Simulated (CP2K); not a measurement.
# [C7H5O2]− (SMILES O=C([O-])c1ccccc1): GFN1-xTB

What is the energy difference between two shapes of [C7H5O2]− at GFN1-xTB? 

The calculation is run with CP2K 2026.2.

6 further runs of the same task are left out: 4 that didn't finish, 2 set aside as unsound or not needed.

**1. The molecule**

The species is [C7H5O2]− (14 atoms), meant as a singlet with charge -1. As SMILES, `O=C([O-])c1ccccc1`. The coordinates come from a GFN2-xTB relaxation. This is one conformer, not always the lowest.

Bond lengths: O1–C2 1.240 Å, C2–O3 1.240 Å, C2–C4 1.564 Å, C4–C5 1.388 Å, C5–C6 1.383 Å, C6–C7 1.386 Å, C7–C8 1.386 Å, C4–C9 1.388 Å, C8–C9 1.383 Å, C5–H10 1.082 Å, C6–H11 1.085 Å, C7–H12 1.085 Å, C8–H13 1.085 Å, C9–H14 1.082 Å. Some angles: O1–C2–O3 129.3°, O1–C2–C4 115.4°, O3–C2–C4 115.3°, C2–C4–C5 120.6°, C2–C4–C9 120.6°, C5–C4–C9 118.9°, C4–C5–C6 120.7°, C5–C6–C7 120.0°, C6–C7–C8 119.8°, C7–C8–C9 120.0°.

**2. Energy and gradient at GFN1-xTB**

Contents of molecule.xyz:

```xyz
14

O      0.836230    -2.994600     0.565340
C      1.184470    -2.103330    -0.222690
O      2.051160    -2.132520    -1.108700
C      0.420100    -0.746280    -0.079150
C      0.679790     0.305260    -0.947560
C      0.004790     1.506290    -0.823760
C     -0.939990     1.669620     0.176980
C     -1.205820     0.626270     1.049640
C     -0.528990    -0.573110     0.919040
H      1.423480     0.154270    -1.718170
H      0.210290     2.323530    -1.506750
H     -1.470180     2.610530     0.276460
H     -1.944820     0.756550     1.832910
H     -0.720510    -1.402520     1.586400
```

Contents of job.inp:

```
&GLOBAL
   PROJECT job
   RUN_TYPE ENERGY_FORCE
   PRINT_LEVEL MEDIUM
&END GLOBAL
&FORCE_EVAL
   METHOD Quickstep
   &DFT
      CHARGE -1
      &QS
         METHOD XTB
         EPS_DEFAULT 1.0E-10
         &XTB
            GFN_TYPE 1
            CHECK_ATOMIC_CHARGES F
         &END XTB
      &END QS
      &POISSON
         PERIODIC NONE
         POISSON_SOLVER ANALYTIC
      &END POISSON
      &SCF
         SCF_GUESS ATOMIC
         EPS_SCF 1.0E-06
         MAX_SCF 150
         ADDED_MOS 4
         &DIAGONALIZATION
            ALGORITHM STANDARD
         &END DIAGONALIZATION
         &MIXING
            METHOD DIRECT_P_MIXING
            ALPHA 0.4
         &END MIXING
      &END SCF
      &PRINT
         &MOMENTS
            PERIODIC F
            REFERENCE COM
            MAX_MOMENT 1
         &END MOMENTS
         &MO ON
            ENERGIES T
            OCCUPATION_NUMBERS T
            NDIGITS 6
            &EACH
               QS_SCF 0
            &END EACH
            ADD_LAST NUMERIC
         &END MO
         &HIRSHFELD OFF
         &END HIRSHFELD
      &END PRINT
   &END DFT
   &SUBSYS
      &CELL
         ABC 14 15.6 13.6
         PERIODIC NONE
      &END CELL
      &TOPOLOGY
         COORD_FILE_NAME molecule.xyz
         COORD_FILE_FORMAT XYZ
         &CENTER_COORDINATES
         &END CENTER_COORDINATES
      &END TOPOLOGY
   &END SUBSYS
   &PRINT
      &FORCES ON
      &END FORCES
   &END PRINT
&END FORCE_EVAL
```

Started as:

```sh
$ OMP_NUM_THREADS=1 cp2k.psmp -i job.inp -o job.out
```

Standard output:

```text
CP2K| version string:                                       CP2K version 2026.2
[...]
 GLOBAL| Method name                                                        CP2K
[...]
 GLOBAL| Run type                                                   ENERGY_FORCE
[...]
                             - Atoms:                                         14
[...]
                             - Spherical basis functions:                     46
[...]
 Number of electrons:                                                         46
[...]
     1 P_Mix/Diag. 0.40E+00    0.0     1.47198830       -26.7766445389 -2.68E+01
[...]
    14 DIIS/Diag.  0.67E-06    0.0     0.00000039       -27.1419604017 -1.47E-11
  *** SCF run converged in    14 steps ***
[...]
 TB_DIPOLE| Moment [Debye]         -3.93618533       6.98931747       0.74127208
 TB_DIPOLE| Derivative [a.u.]       0.00000000       0.00000000       0.00000000
[...]
 ENERGY| Total FORCE_EVAL ( QS ) energy [hartree]            -27.141960401680066
 FORCES| Atomic forces [hartree/bohr]
 FORCES|   Atom     x               y               z               |f|
 FORCES|      1 -3.55921413E-03  1.60312256E-03  3.14658754E-03   5.01388276E-03
 FORCES|      2  5.83072266E-03 -1.02008750E-02 -1.26470085E-03   1.18175567E-02
 FORCES|      3  1.70425895E-04  4.29240662E-03 -2.38505775E-03   4.91348146E-03
 FORCES|      4 -6.60401361E-04  1.18157717E-03  1.82888482E-04   1.36590731E-03
 FORCES|      5  1.13525509E-03 -2.45360575E-03  1.82036949E-04   2.70963517E-03
 FORCES|      6  1.27661297E-03  2.60131422E-03 -2.96677690E-03   4.14708832E-03
 FORCES|      7 -1.61035147E-03  2.72353336E-03  2.64674097E-04   3.17504617E-03
 FORCES|      8 -2.51558530E-03 -2.28644385E-04  3.18100184E-03   4.06192324E-03
 FORCES|      9  1.34879491E-03 -2.16793092E-03 -5.36268738E-04   2.60897612E-03
 FORCES|     10  2.08808650E-03  9.88282207E-04 -2.94007964E-03   3.73910086E-03
 FORCES|     11  3.55254805E-04  1.54987717E-03 -1.17869893E-03   1.97930705E-03
 FORCES|     12 -8.55869107E-04  1.56510394E-03  1.68676547E-04   1.79179074E-03
 FORCES|     13 -1.37489842E-03  2.70598971E-04  1.37446667E-03   1.96283675E-03
[...]
```

Wall time 0.94 s (1 thread of Intel Xeon 6975P-C (Granite Rapids), shared host); peak memory 0.19 GiB.

**3. The distorted shape, same level**

Edit molecule.xyz of step 2 so:

```diff
@@ -5,3 +5,3 @@
 O      2.051160    -2.132520    -1.108700
-C      0.420100    -0.746280    -0.079150
+C      1.369168    -0.919446    -1.077317
 C      0.679790     0.305260    -0.947560
```

Contents of job.inp:

```
&GLOBAL
  PROJECT job
  RUN_TYPE ENERGY_FORCE
  PRINT_LEVEL MEDIUM
&END GLOBAL
&FORCE_EVAL
  METHOD QS
  &DFT
    CHARGE -1
    &QS
      METHOD XTB
      EPS_DEFAULT 1.0E-10
      &XTB
        GFN_TYPE 1
        CHECK_ATOMIC_CHARGES F
      &END XTB
    &END QS
    ! isolated system
    &POISSON
      PERIODIC NONE
      POISSON_SOLVER ANALYTIC
    &END POISSON
    ! self-consistent field
    &SCF
      SCF_GUESS ATOMIC
      EPS_SCF 1.0E-06
      MAX_SCF 40
      &OT
        MINIMIZER CG
        PRECONDITIONER FULL_SINGLE_INVERSE
      &END OT
      &OUTER_SCF
        EPS_SCF 1.0E-06
        MAX_SCF 10
      &END OUTER_SCF
    &END SCF
    ! extra output
    &PRINT
      &MOMENTS
        PERIODIC F
        REFERENCE COM
        MAX_MOMENT 1
      &END MOMENTS
      &MO_CUBES
        NLUMO 3
        NHOMO -1
        WRITE_CUBE F
      &END MO_CUBES
      &HIRSHFELD OFF
      &END HIRSHFELD
    &END PRINT
  &END DFT
  ! structure
  &SUBSYS
    ! box in angstrom
    &CELL
      ABC 14 15.6 13.6
      PERIODIC NONE
    &END CELL
    &TOPOLOGY
      COORD_FILE_NAME molecule.xyz
      COORD_FILE_FORMAT XYZ
      &CENTER_COORDINATES
      &END CENTER_COORDINATES
    &END TOPOLOGY
  &END SUBSYS
  ! extra output
  &PRINT
    &FORCES ON
    &END FORCES
  &END PRINT
&END FORCE_EVAL
```

Started as:

```sh
$ OMP_NUM_THREADS=1 cp2k.psmp -i job.inp -o job.out
```

Standard output:

```text
CP2K| version string:                                       CP2K version 2026.2
[...]
 GLOBAL| Method name                                                        CP2K
[...]
 GLOBAL| Run type                                                   ENERGY_FORCE
[...]
                             - Atoms:                                         14
[...]
                             - Spherical basis functions:                     46
[...]
 Number of electrons:                                                         46
[...]
     1 OT CG       0.80E-01    0.0     0.13659468       -26.2508230381 -2.63E+01
[...]
    16 OT CG       0.11E+00    0.0     0.00000075       -26.6994159710 -1.03E-10
  *** SCF run converged in    16 steps ***
[...]
 TB_DIPOLE| Moment [Debye]          1.80391866       2.94237866      -3.58977981
 TB_DIPOLE| Derivative [a.u.]       0.00000000       0.00000000       0.00000000
[...]
 ENERGY| Total FORCE_EVAL ( QS ) energy [hartree]            -26.699415971009039
 FORCES| Atomic forces [hartree/bohr]
 FORCES|   Atom     x               y               z               |f|
 FORCES|      1  1.12437023E-02  1.92557644E-02 -2.04300146E-02   3.02422023E-02
 FORCES|      2 -9.61831448E-02 -4.40275374E-02  1.15537249E-01   1.56647622E-01
 FORCES|      3  1.28901668E-01 -1.61231750E-02 -1.20215615E-01   1.76995454E-01
 FORCES|      4 -1.07771651E-01  9.31688832E-03  1.08915047E-01   1.53505767E-01
 FORCES|      5  6.32615831E-02 -4.94661749E-02 -4.01725136E-02   8.97928795E-02
 FORCES|      6 -1.10224443E-02  8.71788269E-03  4.64071107E-03   1.47997283E-02
 FORCES|      7  4.76418870E-03  2.79905935E-03 -7.24450573E-03   9.11126174E-03
 FORCES|      8 -9.19125033E-04 -3.45022770E-02  1.77281212E-02   3.88012653E-02
 FORCES|      9  3.95745291E-04  1.05657458E-02  1.10583285E-03   1.06308262E-02
 FORCES|     10  2.97785904E-02  7.48345751E-02 -7.30674363E-02   1.08746624E-01
 FORCES|     11  1.84196694E-03  2.65506956E-03 -3.89959049E-03   5.06448838E-03
 FORCES|     12  6.70754944E-05  3.66945769E-03 -1.35575699E-03   3.91247951E-03
 FORCES|     13 -1.05903495E-02  1.07932035E-02  6.99347874E-03   1.66600567E-02
[...]
```

It took 1.4 s on 1 thread of Intel Xeon 6975P-C (Granite Rapids), shared host; peak memory 0.2 GiB.

**4. Results**

Level: GFN1-xTB.

| quantity | value |
| --- | --- |
| first shape: total energy | -27.14196 Eh |
| first shape: HOMO energy | -5.97 eV |
| first shape: LUMO energy | -3.22 eV |
| first shape: HOMO–LUMO gap | 2.75 eV |
| first shape: dispersion energy | -17.12 kJ/mol |
| first shape: largest force on an atom | 0.608 eV/Å |
| distorted shape: total energy | -26.69942 Eh |
| distorted shape: HOMO energy | -3.60 eV |
| distorted shape: dispersion energy | -16.34 kJ/mol |
| distorted shape: largest force on an atom | 9.101 eV/Å |
| energy change with the atoms displaced | 12.042 eV |

What this shows: The first shape isn't relaxed at this level, so the change isn't measured from a minimum. The largest force (first shape) is 0.61 eV/Å: the shape isn't a stationary point for this species at this level.
